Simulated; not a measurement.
# EuSe: the cost of one run

Computed with an electronic-structure code (DFT PBE+U (U = 4 eV, J = 0.9 eV on Eu f), plane waves, PAW, no spin–orbit coupling unless a run says so, unless a step's input says otherwise).

## 1. The starting structure

Symmetry: P-6m2, No. 187, hexagonal system. The conventional cell has a = 4.195 Å, b = 4.195 Å, c = 4.094 Å, α = 90.00°, β = 90.00°, γ = 120.00°. Around Eu (site symmetry -6m2) lie 6 Se at 3.17 Å. Around Se (site symmetry -6m2) lie 6 Eu at 3.17 Å.

Coordinates:

```
CELL_PARAMETERS angstrom
4.19457 0.00000 0.00000
-2.09728 3.63260 0.00000
0.00000 0.00000 4.09369
ATOMIC_POSITIONS crystal
Eu 0.00000 0.00000 0.00000
Se 0.66667 0.33333 0.50000
```

Magnetic order typed: ferromagnetic.

## 2. From atoms, symmetry kept, no search

input.yaml

```yaml
crystal:
  lattice:
    - [4.1945653, 0.0, 0.0]
    - [-2.09728265, 3.63260011, 0.0]
    - [0.0, 0.0, 4.09368792]
  atoms:
    - { symbol: Eu, position: [0.0, 0.0, 0.0], spin: 7.0 }
    - { symbol: Se, position: [0.6666666667, 0.3333333333, 0.5] }
basis:
  ecutwfc: 420
  ecutrho_ratio: 4
kpoints:
  mp_grid: { grid: [5, 5, 5] }
hamiltonian:
  xc: pbe
  hubbard: { sites: [{ site: 0, l: f, u: 4.0, j: 0.9 }] }
scf:
  occupations: { method: gaussian, width: 0.05 }
  lower_state_search: "off"
  max_iter: 150
output:
  forces: true
  stress: true
  eigenvalues: true
  populations: true
  hubbard: { sites: [{ site: 0, l: f }] }
magnetization:
  spin_polarized: true
```

On the command line:

```
$ dft run input.yaml --threads 2 --pin off --max-ram 3072MiB --backend cpu --events-out ev --progress --plain --runs-dir out
```

What time and memory should one allow on 2 threads of Intel Xeon 6975P-C (Granite Rapids), shared host?

About 3.5 s, with a peak of 0.46 GiB.
